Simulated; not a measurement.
**MgZrO3: from a guess to a relaxed structure**

Where does this trial cell of MgZrO3 go when cell and atoms are let free?

Computed with an electronic-structure code (DFT PBE, scalar-relativistic, plane waves, PAW, unless a step's input says otherwise).

**1. The starting structure**

The structure is hexagonal, space group P6/mmm (No. 191). Conventional cell: a = 3.464 Å, b = 3.464 Å, c = 6.293 Å, α = 90.00°, β = 90.00°, γ = 120.00°. Mg (site symmetry 6/mmm) is surrounded by 2 Zr at 3.15 Å and 6 Mg at 3.46 Å and 12 O at 3.59 Å. Zr (site symmetry 6/mmm) is surrounded by 6 O at 1.73 Å. Around O (site symmetry mmm) lie 4 O at 1.73 Å and 2 Zr at 1.73 Å.

Structure file:

```xyz
5
Lattice="3.4642 0.0000 0.0000 -1.7321 3.0001 0.0000 0.0000 0.0000 6.2929" Properties=species:S:1:pos:R:3 pbc="T T T"
Mg    0.0000    0.0000    0.0000
Zr    0.0000    0.0000    3.1464
O     1.7321    0.0000    3.1464
O    -0.8661    1.5001    3.1464
O     0.8661    1.5001    3.1464
```

Recipe of the guess: random cell by space group and Wyckoff sites (P6/mmm, No. 191). The dimensions are guesses.

**2. Probe: one point on a coarse mesh**

File input.yaml:

```yaml
crystal:
  lattice:
    - [3.46424272, 0.0, 0.0]
    - [-1.73212136, 3.0001222, 0.0]
    - [0.0, 0.0, 6.29289067]
  atoms:
    - { symbol: Mg, position: [0.0, 0.0, 0.0] }
    - { symbol: Zr, position: [0.0, 0.0, 0.5] }
    - { symbol: O, position: [0.5, 0.0, 0.5] }
    - { symbol: O, position: [0.0, 0.5, 0.5] }
    - { symbol: O, position: [0.5, 0.5, 0.5] }
basis:
  ecutwfc: 420
kpoints:
  mp_grid: { grid: [6, 6, 4] }
hamiltonian:
  xc: pbe
scf:
  occupations: { method: gaussian, width: 0.1 }
  lower_state_search: "off"
output:
  forces: true
  stress: true
  eigenvalues: true
```

Launch:

```sh
> dft run input.yaml --threads 1 --pin off --max-ram 2560MiB --backend cpu --events-out ev --progress --plain --runs-dir out
```

Log, shortened:

```text
Warning: RAYON_NUM_THREADS=1 ignored (pool sized by the plan → 1); use --threads N
[...]
Pseudopotentials: kind: paw
Pseudopotential: Mg, paw, valence charge 10, recommended cutoff 420 eV (normal), Mg.paw
Pseudopotential: Zr, paw, valence charge 12, recommended cutoff 420 eV (normal), Zr.paw
Pseudopotential: O, paw, valence charge 6, recommended cutoff 420 eV (normal), O.paw
Functional definition: PBE
[...]
Crystal: 5 atoms, lattice volume = 65.403 Å³
Basis set: ecut = 420 eV, 1275 PW (Γ), exchange–correlation on 48×48×90 points (8 copies of the dense FFT grid, shifted against one another)
Bands: 25, of which v1, the nominal top of the filled ones, is band 20 counted from 1 (19 counted from 0)
Symmetry: 24 space group operations
Space group: P6/mmm (ITA 191), of the structure as read, at distance tolerance 4.0e-5 Å
k-points: 21 of 144
[...]
SCF iter   1: F=—  HF=-7791.581047 eV  |F-HF|=—  |Δ(HF+E_count)|=         —  Δρ=2.05e-2  dr2=5.28e-1  ethr=1.77e-3  ⟨swp⟩=5.1  Hψ=2385  notcnv=0
[...]
SCF iter   8: F=-7791.463557 eV  HF=-7791.463557 eV  |F-HF|=1.71e-8  |Δ(HF+E_count)|=   1.10e-7  Δρ=6.12e-6  dr2=3.10e-8  ethr=2.50e-10  ⟨swp⟩=7.7  Hψ=2303  notcnv=0
[...]
SCF converged after 8 iterations
Free energy (F): -7791.463557 eV
[...]
E sigma→0 (E₀):  -7791.458695 eV
Entropy (-TS):   -0.009724 eV (-1.945 meV/atom)
Fermi energy:    9.893765 eV
[...]
--- Forces (eV/Å), atoms counted from 1 ---
  atom   1  Mg    -0.00000000     0.00000000     0.00000000
  atom   2  Zr    -0.00000000    -0.00000000     0.00000000
  atom   3  O     -0.00000000     0.00000000     0.00000000
  atom   4  O      0.00000000     0.00000000     0.00000000
  atom   5  O      0.00000000    -0.00000000     0.00000000
[...]
--- Stress (GPa, compression-positive) ---
      212.351954       0.000000       0.000000
        0.000000     212.351954       0.000000
        0.000000       0.000000       7.997086
  P = ⅓ Tr σ = 144.2337 GPa (1442.337 kbar)
--- Band table (eV; the first three rows and the last of 21) ---
  k-point 0: bands = ["-66.3939", "-38.3086", "-33.1666", "-33.1404", "-33.1404", "-18.4994", "-18.4994", "-16.1383", "-15.2537", "-9.5850", "-9.5850", "-3.9088", "1.4262", "4.8971", "6.2588", "6.2588", "6.6821", "6.6821", "8.2389", "10.6350", "11.5318", "12.0316", "12.0316", "13.6875", "13.6875"]
[...]
```

Wall time 1.1 s (1 thread of AMD EPYC 9R45 (Zen 5), shared host); peak memory 0.38 GiB.

The probe gives pressure 144.2 GPa, largest force 0.00 eV/Å, gap on this mesh none (metal). A cheap, loose relaxation comes first.

**3. Coarse relaxation**

input.yaml: that of step 2 with these lines changed.

```diff
@@ -24 +24,6 @@
   eigenvalues: true
+relax:
+  adjacent_minimum: "off"
+  f_tol: 0.04
+  max_steps: 70
+  cell: { stress_tol: 0.4 }
```

Launch:

```sh
> dft run input.yaml --threads 1 --pin off --max-ram 2560MiB --backend cpu --events-out ev --progress --plain --runs-dir out
```

Log:

```text
Warning: RAYON_NUM_THREADS=1 ignored (pool sized by the plan → 1); use --threads N
Engine: dft, x86_64-unknown-linux-gnu
[... 5 set-up lines as earlier in the session ...]
  parameter kappa = 0.804
  parameter beta = 0.06672455060314922
  exchange = pbe_x(kappa = kappa, mu = beta*pi^2/3)
  correlation = pbe_c(beta = beta)
Crystal: 5 atoms, lattice volume = 65.403 Å³
Basis set: ecut = 420 eV, 1275 PW (Γ), exchange–correlation on 48×48×90 points (8 copies of the dense FFT grid, shifted against one another)
Bands: 25, of which v1, the nominal top of the filled ones, is band 20 counted from 1 (19 counted from 0)
[... 2 set-up lines as earlier in the session ...]
k-points: 21 of 144
Non-local potential: Mg, projectors of the file, l = 0: 3, l = 1: 2, l = 2: 1
Non-local potential: Zr, projectors of the file, l = 0: 3, l = 1: 2, l = 2: 2, l = 3: 2
Non-local potential: O, projectors of the file, l = 0: 2, l = 1: 2, l = 2: 1
PAW form: soft (Blöchl's): semilocal exchange-correlation on the pseudo side does not see the compensation charge
PAW one-centre angular grid: Mg, 110 points (default); XC on 64 Gauss nodes
PAW one-centre angular grid: Zr, 590 points (default); XC on 64 Gauss nodes
PAW one-centre angular grid: O, 110 points (default); XC on 64 Gauss nodes
Initial density: superposition of atomic densities (neutral atoms: chi_scale 0, normalization atom), corrected by the library's trained network
Initial wavefunctions: pseudopotential atomic-orbital guess
Functional: x = pbe(κ = 0.804, μ = 0.2195149727645171), c = pbe(β = 0.06672455060314922)
SCF iter   1: F=—  HF=-7791.580993 eV  |F-HF|=—  |Δ(HF+E_count)|=         —  Δρ=2.05e-2  dr2=5.28e-1  ethr=1.77e-3  ⟨swp⟩=5.1  Hψ=2389  notcnv=0
preconditioner: auto → Kerker (q_TF=auto, 2.514 Å⁻¹)  [metal: Δε(μ)=0.022 eV  Ē_g=11.294 eV  σ=0.100 eV  W_gap=0.12  n_scr=22 (ndim 8)  ℏωp=21.9 eV  f_vac=0.000  D(μ)=1.65/eV (n_scr^D=10)]
SCF iter   2: F=—  HF=-7791.511261 eV  |F-HF|=—  |Δ(HF+E_count)|=   6.97e-2  Δρ=1.14e-2  dr2=2.39e-1  ethr=1.32e-3  ⟨swp⟩=1.8  Hψ=726  notcnv=0  defer=4
preconditioner: auto → Resta (q_TF=auto, 2.514 Å⁻¹)  ε∞=4.8  [insulator: Δε(μ)=0.154 eV  Ē_g=11.210 eV  σ=0.100 eV  W_gap=0.51  n_scr=22 (ndim 8)  ℏωp=21.9 eV  f_vac=0.000  D(μ)=1.67/eV (n_scr^D=10)  ε∞_Penn≈4.8]
SCF iter   3: F=—  HF=-7791.465868 eV  |F-HF|=—  |Δ(HF+E_count)|=   4.54e-2  Δρ=5.17e-3  dr2=1.09e-2  ethr=5.97e-4  ⟨swp⟩=2.0  Hψ=649  notcnv=0  defer=12
SCF iter   4: F=—  HF=-7791.464252 eV  |F-HF|=—  |Δ(HF+E_count)|=   1.62e-3  Δρ=2.18e-3  dr2=6.28e-3  ethr=2.72e-5  ⟨swp⟩=2.7  Hψ=981  notcnv=0  defer=13
SCF iter   5: F=—  HF=-7791.463493 eV  |F-HF|=—  |Δ(HF+E_count)|=   7.59e-4  Δρ=4.77e-4  dr2=2.16e-4  ethr=1.57e-5  ⟨swp⟩=1.5  Hψ=528  notcnv=0  defer=13
SCF iter   6: F=—  HF=-7791.463473 eV  |F-HF|=—  |Δ(HF+E_count)|=   1.98e-5  Δρ=1.04e-4  dr2=1.13e-5  ethr=5.40e-7  ⟨swp⟩=2.2  Hψ=702  notcnv=0  defer=13
SCF iter   7: F=—  HF=-7791.463557 eV  |F-HF|=—  |Δ(HF+E_count)|=   8.37e-5  Δρ=2.14e-5  dr2=4.09e-7  ethr=2.84e-8  ⟨swp⟩=2.2  Hψ=766  notcnv=0  defer=13
SCF iter   8: F=-7791.463557 eV  HF=-7791.463557 eV  |F-HF|=1.32e-8  |Δ(HF+E_count)|=   1.00e-7  Δρ=5.49e-6  dr2=2.10e-8  ethr=2.50e-10  ⟨swp⟩=7.6  Hψ=2247  notcnv=0
SCF 1 converged in 8 iterations: F = -7791.463557 eV  dr2 = 2.10e-8
relax step   1: F+E_penalty+E_count = -7791.46355685 eV  Δ(F+E_penalty+E_count) = +0.000e0 eV  max|allowed force component| = 1.399e-29 eV/Å  Δτ_max = 0.0000 Å  P = +144.234 GPa  Ω = 65.403 Å³  (8 SCF iters, dr2 threshold 1.00e-7 eV, accepted)
Crystal: 5 atoms, lattice volume = 72.141 Å³
Basis set: ecut = 420 eV, 1377 PW (Γ), exchange–correlation on 48×48×90 points (8 copies of the dense FFT grid, shifted against one another)
Initial density: handed on by an earlier stage of this run
Initial wavefunctions: those handed on with the density
iter 1 solved again at ethr=7.39e-4 eV; its pass at ethr=3.10e-3 eV (dr2=2.95e-1 eV) is discarded
SCF iter   1: F=—  HF=-7798.401785 eV  |F-HF|=—  |Δ(HF+E_count)|=         —  Δρ=2.40e-2  dr2=2.94e-1  ethr=7.39e-4  ⟨swp⟩=1.1  Hψ=3109  notcnv=0
preconditioner: auto → Kerker (q_TF=auto, 2.473 Å⁻¹)  [metal: Δε(μ)=0.012 eV  Ē_g=10.419 eV  σ=0.100 eV  W_gap=0.07  n_scr=22 (ndim 8)  ℏωp=20.9 eV  f_vac=0.001  D(μ)=2.42/eV (n_scr^D=22)]
SCF iter   2: F=—  HF=-7798.325589 eV  |F-HF|=—  |Δ(HF+E_count)|=   7.62e-2  Δρ=1.17e-2  dr2=1.08e-1  ethr=7.34e-4  ⟨swp⟩=2.0  Hψ=634  notcnv=0
SCF iter   3: F=—  HF=-7798.292220 eV  |F-HF|=—  |Δ(HF+E_count)|=   3.34e-2  Δρ=2.66e-3  dr2=1.75e-2  ethr=2.69e-4  ⟨swp⟩=2.0  Hψ=803  notcnv=0
SCF iter   4: F=—  HF=-7798.289161 eV  |F-HF|=—  |Δ(HF+E_count)|=   3.06e-3  Δρ=9.34e-4  dr2=2.31e-3  ethr=4.37e-5  ⟨swp⟩=1.7  Hψ=592  notcnv=0
SCF iter   5: F=—  HF=-7798.288857 eV  |F-HF|=—  |Δ(HF+E_count)|=   3.04e-4  Δρ=2.90e-4  dr2=1.27e-4  ethr=5.77e-6  ⟨swp⟩=1.6  Hψ=633  notcnv=0
SCF iter   6: F=—  HF=-7798.288883 eV  |F-HF|=—  |Δ(HF+E_count)|=   2.61e-5  Δρ=6.98e-5  dr2=4.44e-6  ethr=3.17e-7  ⟨swp⟩=2.0  Hψ=751  notcnv=0
SCF iter   7: F=-7798.288885 eV  HF=-7798.288885 eV  |F-HF|=1.79e-7  |Δ(HF+E_count)|=   1.28e-6  Δρ=2.07e-5  dr2=4.93e-7  ethr=1.25e-9  ⟨swp⟩=7.0  Hψ=2457  notcnv=0
SCF 2 converged in 7 iterations: F = -7798.288885 eV  dr2 = 4.93e-7
relax step   2: F+E_penalty+E_count = -7798.28888451 eV  Δ(F+E_penalty+E_count) = -6.825e0 eV  max|allowed force component| = 1.430e-29 eV/Å  Δτ_max = 0.0000 Å  P = +87.385 GPa  Ω = 72.141 Å³  energy of the carried Pulay correction = -2.111e-2 eV  (7 SCF iters, dr2 threshold 5.00e-7 eV, accepted)
Crystal: 5 atoms, lattice volume = 79.208 Å³
Basis set: ecut = 420 eV, 1533 PW (Γ), exchange–correlation on 48×48×90 points (8 copies of the dense FFT grid, shifted against one another)
iter 1 solved again at ethr=5.43e-4 eV; its pass at ethr=3.10e-3 eV (dr2=2.17e-1 eV) is discarded
SCF iter   1: F=—  HF=-7802.531837 eV  |F-HF|=—  |Δ(HF+E_count)|=         —  Δρ=1.80e-2  dr2=2.14e-1  ethr=5.43e-4  ⟨swp⟩=1.2  Hψ=2826  notcnv=0
preconditioner: auto → Kerker (q_TF=auto, 2.435 Å⁻¹)  [metal: Δε(μ)=0.044 eV  Ē_g=9.822 eV  σ=0.100 eV  W_gap=0.23  n_scr=22 (ndim 8)  ℏωp=19.9 eV  f_vac=0.010  D(μ)=3.63/eV (n_scr^D=34)]
SCF iter   2: F=—  HF=-7802.478611 eV  |F-HF|=—  |Δ(HF+E_count)|=   5.32e-2  Δρ=9.60e-3  dr2=1.02e-1  ethr=5.36e-4  ⟨swp⟩=2.0  Hψ=602  notcnv=0
SCF iter   3: F=—  HF=-7802.447881 eV  |F-HF|=—  |Δ(HF+E_count)|=   3.07e-2  Δρ=2.48e-3  dr2=1.74e-2  ethr=2.55e-4  ⟨swp⟩=2.2  Hψ=821  notcnv=0
SCF iter   4: F=—  HF=-7802.444934 eV  |F-HF|=—  |Δ(HF+E_count)|=   2.95e-3  Δρ=8.89e-4  dr2=2.09e-3  ethr=4.36e-5  ⟨swp⟩=1.9  Hψ=600  notcnv=0
SCF iter   5: F=—  HF=-7802.444743 eV  |F-HF|=—  |Δ(HF+E_count)|=   1.91e-4  Δρ=2.51e-4  dr2=5.12e-5  ethr=5.22e-6  ⟨swp⟩=1.6  Hψ=684  notcnv=0
SCF iter   6: F=—  HF=-7802.444582 eV  |F-HF|=—  |Δ(HF+E_count)|=   1.61e-4  Δρ=6.14e-5  dr2=4.95e-6  ethr=1.28e-7  ⟨swp⟩=2.0  Hψ=763  notcnv=0
SCF iter   7: F=—  HF=-7802.444584 eV  |F-HF|=—  |Δ(HF+E_count)|=   2.56e-6  Δρ=2.59e-5  dr2=1.08e-6  ethr=1.24e-8  ⟨swp⟩=2.0  Hψ=655  notcnv=0
SCF iter   8: F=-7802.444584 eV  HF=-7802.444584 eV  |F-HF|=6.89e-9  |Δ(HF+E_count)|=   6.06e-9  Δρ=5.16e-6  dr2=2.36e-8  ethr=1.25e-9  ⟨swp⟩=6.0  Hψ=2120  notcnv=0
SCF 3 converged in 8 iterations: F = -7802.444584 eV  dr2 = 2.36e-8
relax step   3: F+E_penalty+E_count = -7802.44458409 eV  Δ(F+E_penalty+E_count) = -4.156e0 eV  max|allowed force component| = 4.037e-29 eV/Å  Δτ_max = 0.0000 Å  P = +48.459 GPa  Ω = 79.208 Å³  energy of the carried Pulay correction = -4.107e-2 eV  (8 SCF iters, dr2 threshold 5.00e-7 eV, accepted)
[... from here on, the SCF cycles and remarks between the steps are left out ...]
relax step   4: F+E_penalty+E_count = -7804.70475941 eV  Δ(F+E_penalty+E_count) = -2.260e0 eV  max|allowed force component| = 3.771e-29 eV/Å  Δτ_max = 0.0000 Å  P = +21.482 GPa  Ω = 86.588 Å³  energy of the carried Pulay correction = -5.982e-2 eV  (6 SCF iters, dr2 threshold 5.00e-7 eV, accepted)
relax step   5: F+E_penalty+E_count = -7805.53925486 eV  Δ(F+E_penalty+E_count) = -8.345e-1 eV  max|allowed force component| = 3.008e-29 eV/Å  Δτ_max = 0.0000 Å  P = +4.348 GPa  Ω = 90.359 Å³  energy of the carried Pulay correction = -6.734e-2 eV  (7 SCF iters, dr2 threshold 5.00e-7 eV, accepted)
relax step   6: F+E_penalty+E_count = -7805.57361254 eV  Δ(F+E_penalty+E_count) = -3.436e-2 eV  max|allowed force component| = 2.261e-30 eV/Å  Δτ_max = 0.0000 Å  P = +0.567 GPa  Ω = 91.766 Å³  energy of the carried Pulay correction = -7.041e-2 eV  (6 SCF iters, dr2 threshold 5.00e-7 eV, accepted)
relax step   7: F+E_penalty+E_count = -7805.57368608 eV  Δ(F+E_penalty+E_count) = -7.355e-5 eV  max|allowed force component| = 3.934e-29 eV/Å  Δτ_max = 0.0000 Å  P = -0.018 GPa  Ω = 92.027 Å³  energy of the carried Pulay correction = -7.099e-2 eV  (4 SCF iters, dr2 threshold 5.00e-7 eV, accepted)
relax step   8: F+E_penalty+E_count = -7806.40494210 eV  Δ(F+E_penalty+E_count) = -8.313e-1 eV  max|allowed force component| = 3.379e-29 eV/Å  Δτ_max = 0.0000 Å  P = +8.425 GPa  Ω = 92.027 Å³  stress off target by 1.13e1 GPa  SCF on the basis re-selected at this cell (its energy is not comparable with the rows above)  (7 SCF iters)
relax step   9: F+E_penalty+E_count = -7806.56599847 eV  Δ(F+E_penalty+E_count) = -1.611e-1 eV  max|allowed force component| = 5.257e-30 eV/Å  Δτ_max = 0.0000 Å  P = +2.351 GPa  Ω = 97.403 Å³  energy of the carried Pulay correction = -1.658e-2 eV  (7 SCF iters, dr2 threshold 5.00e-7 eV, accepted)
relax step  10: F+E_penalty+E_count = -7806.57339430 eV  Δ(F+E_penalty+E_count) = -7.396e-3 eV  max|allowed force component| = 4.529e-30 eV/Å  Δτ_max = 0.0000 Å  P = +0.269 GPa  Ω = 100.015 Å³  energy of the carried Pulay correction = -2.794e-2 eV  (6 SCF iters, dr2 threshold 5.00e-7 eV, accepted)
iter 1 solved again at ethr=2.86e-7 eV; its pass at ethr=3.10e-3 eV (dr2=1.14e-4 eV) is discarded
SCF iter   1: F=—  HF=-7806.601672 eV  |F-HF|=—  |Δ(HF+E_count)|=         —  Δρ=7.05e-4  dr2=9.25e-5  ethr=2.86e-7  ⟨swp⟩=2.4  Hψ=3426  notcnv=0
preconditioner: auto → LDOS  [metal: Δε(μ)=0.093 eV  Ē_g=8.846 eV  σ=0.100 eV  W_gap=0.49  n_scr=22 (ndim 8)  ℏωp=18.2 eV  f_vac=0.135  D(μ)=1.96/eV (n_scr^D=8)  β→1.0]
SCF iter   2: F=—  HF=-7806.602529 eV  |F-HF|=—  |Δ(HF+E_count)|=   8.57e-4  Δρ=3.84e-4  dr2=1.31e-4  ethr=2.31e-7  ⟨swp⟩=2.0  Hψ=772  notcnv=0
SCF iter   3: F=—  HF=-7806.602504 eV  |F-HF|=—  |Δ(HF+E_count)|=   2.42e-5  Δρ=5.29e-5  dr2=1.51e-6  ethr=2.31e-7  ⟨swp⟩=2.0  Hψ=737  notcnv=0
SCF iter   4: F=—  HF=-7806.602507 eV  |F-HF|=—  |Δ(HF+E_count)|=   2.60e-6  Δρ=1.44e-5  dr2=2.48e-7  ethr=3.78e-9  ⟨swp⟩=2.0  Hψ=849  notcnv=0
SCF iter   5: F=—  HF=-7806.602507 eV  |F-HF|=—  |Δ(HF+E_count)|=   1.40e-8  Δρ=5.77e-6  dr2=4.29e-8  ethr=6.19e-10  ⟨swp⟩=1.9  Hψ=695  notcnv=0
SCF iter   6: F=-7806.602507 eV  HF=-7806.602507 eV  |F-HF|=1.32e-9  |Δ(HF+E_count)|=   1.50e-9  Δρ=1.40e-6  dr2=2.65e-9  ethr=8.00e-12  ⟨swp⟩=3.1  Hψ=1884  notcnv=0
SCF 11 converged in 6 iterations: F = -7806.602507 eV  dr2 = 2.65e-9
relax step  11: F+E_penalty+E_count = -7806.60250701 eV  Δ(F+E_penalty+E_count) = -2.911e-2 eV  max|allowed force component| = 7.889e-30 eV/Å  Δτ_max = 0.0000 Å  P = +0.314 GPa  Ω = 100.015 Å³  stress off target by 3.58e-1 GPa  SCF on the basis re-selected at this cell (its energy is not comparable with the rows above)  (6 SCF iters)
basis re-selected at this cell: Δ(F+E_penalty+E_count) = -2.911e-2 eV, ΔP = +0.045 GPa vs the last step (what re-selecting the basis moved, of the pressure what is left beyond the Pulay correction that the steps carried, after the strain that the cell walked since its last selection, with what the two solves' SCF thresholds leave and, on support functions, any second-order correction that the steps lacked; it is no measure of the basis error at this ecutwfc). This SCF's stress stands 3.58e-1 GPa from its target on what of the cell is left free (relax.cell.stress_tol is 4.00e-1 GPa) and its largest allowed force component is 7.89e-30 eV/Å (relax.f_tol is 4.00e-2 eV/Å): within both
SCF converged after 6 iterations
Free energy (F): -7806.602507 eV
Harris-Foulkes:  -7806.602507 eV  (|F-HF|=1.32e-9)
Internal energy: -7806.592664 eV  (E = F + TS)
E sigma→0 (E₀):  -7806.597586 eV
Entropy (-TS):   -0.009843 eV (-1.969 meV/atom)
Fermi energy:    4.706538 eV
--- Per-component energies (eV) ---
  E_band       = -647.302325
  E_kinetic    = 922.726149
  E_local      = -4826.626022  (includes V_loc(G=0)·N_el)
  E_nonlocal   = 318.509243
  E_hartree    = 1828.049822
  E_xc         = -407.963006
  E_vxc        = -505.312768  (∫ρ·V_xc dr)
  E_paw        = -3717.518416  (= ΣΔE_a)
  E_vpaw       = -212.707276  (= ΣTr[D̂ρ^β])
  E_aug_tail   = 0.006882  (compensation charges beyond the density's cutoff)
  E_ewald      = -1923.777317
  E_smearing   = -0.009843  (= −TS)
  E_closure    = -0.000000  (closes the sum)
  Σ components = -7806.602507   (vs F -7806.602507, Δ=0.00e0)
--- Forces (eV/Å), atoms counted from 1 ---
  atom   1  Mg     0.00000000     0.00000000     0.00000000
  atom   2  Zr     0.00000000     0.00000000     0.00000000
  atom   3  O      0.00000000     0.00000000     0.00000000
  atom   4  O     -0.00000000     0.00000000     0.00000000
  atom   5  O      0.00000000     0.00000000     0.00000000
  max |Σ_I F_I| component: 8.42e-30 eV/Å
--- Stress (GPa, compression-positive) ---
        0.357591       0.000000       0.000000
        0.000000       0.357591       0.000000
        0.000000       0.000000       0.227382
  P = ⅓ Tr σ = 0.3142 GPa (3.142 kbar)
--- Band table (eV; the first three rows and the last of 21) ---
  k-point 0: bands = ["-71.7496", "-44.1809", "-38.5297", "-38.5297", "-38.4780", "-22.3474", "-22.2457", "-22.2457", "-15.0725", "-12.0814", "-12.0814", "-1.9362", "0.2377", "0.6187", "0.6187", "1.5438", "3.0753", "3.0753", "3.8637", "6.0803", "6.0803", "6.5952", "6.5952", "7.0895", "7.1956"]
  k-point 1: bands = ["-71.7496", "-44.1810", "-38.5297", "-38.5297", "-38.4779", "-22.3477", "-22.2457", "-22.2457", "-15.0724", "-12.0814", "-12.0814", "-1.9356", "0.0648", "0.6196", "0.6196", "2.0746", "3.0727", "3.0727", "3.8640", "5.2470", "6.0806", "6.0806", "6.5484", "6.5484", "9.0711"]
  k-point 2: bands = ["-71.7496", "-44.1810", "-38.5297", "-38.5297", "-38.4778", "-22.3481", "-22.2457", "-22.2457", "-15.0722", "-12.0814", "-12.0814", "-1.9352", "-0.0578", "0.6201", "0.6201", "2.8978", "3.0702", "3.0702", "3.8632", "4.0073", "6.0805", "6.0805", "6.5041", "6.5041", "9.4102"]
  k-point 20: bands = ["-71.7495", "-44.1760", "-38.5300", "-38.5300", "-38.4778", "-22.4628", "-22.4628", "-22.3387", "-13.0317", "-13.0317", "-11.9879", "-0.4304", "-0.4181", "-0.4181", "0.8383", "0.8383", "2.6948", "2.6948", "2.8069", "4.6650", "4.7609", "4.8643", "6.7267", "6.7267", "8.6518"]
--- Relaxed structure (9 steps of the walk, 9 accepted, 2 SCFs on fresh bases) ---
  F+E_penalty+E_count = -7806.60250701 eV   max|allowed force component| = 7.889e-30 eV/Å   (the final SCF, on the basis selected at the relaxed cell)
  cell:  # Å, volume = 100.0153 Å³
    - [4.287420959724415, -1.6559592694859169e-34, 0.0]
    - [-2.1437104798622073, 3.713015467839202, 0.0]
    - [0.0, 0.0, 6.28266182897369]
  atoms:
    - { symbol: Mg, position: [1.0710636394744558e-34, -2.970222626780475e-35, 0.0] }
    - { symbol: Zr, position: [-4.418342161961121e-34, 3.0532222081417893e-35, 0.49999999999999994] }
    - { symbol: O, position: [0.5, -5.781955887735688e-35, 0.49999999999999994] }
    - { symbol: O, position: [-2.7755575615628914e-17, 0.49999999999999994, 0.49999999999999994] }
    - { symbol: O, position: [0.5, 0.49999999999999994, 0.49999999999999994] }
```

It took 14 s on 1 thread of AMD EPYC 9R45 (Zen 5), shared host; peak memory 0.41 GiB.

Relaxation path:

```csv
step,E - E(step 1) (eV/cell),largest force component (eV/Å),pressure (GPa),volume (Å³)
1,0.0000,0.0000,144.23,65.40
2,-6.8253,0.0000,87.39,72.14
3,-10.9810,0.0000,48.46,79.21
4,-13.2412,0.0000,21.48,86.59
5,-14.0757,0.0000,4.35,90.36
6,-14.1101,0.0000,0.57,91.77
7,-14.1101,0.0000,-0.02,92.03
8,-14.9414,0.0000,8.42,92.03
9,-15.1024,0.0000,2.35,97.40
10,-15.1098,0.0000,0.27,100.02
11,-15.1389,0.0000,0.31,100.02
```

Step 1 is the start. Steps 8, 11 each repeat the geometry before them on a plane-wave basis chosen anew, so the energy can jump there without any move.

|  | before | after | change |
| --- | --- | --- | --- |
| a (Å) | 3.464 | 4.287 | +23.8 % |
| b (Å) | 3.464 | 4.287 | +23.8 % |
| c (Å) | 6.293 | 6.283 | -0.2 % |
| volume (Å³/atom) | 13.08 | 20.00 | +52.9 % |
| shortest distance (Å) | 1.732 | 2.144 | +23.8 % |
| space group (0.01 Å) | P6/mmm | P6/mmm | same |

Forces and stress were held to the start's 24 operations: a distortion of lower symmetry was not tested.

[end of part 1 of 2]
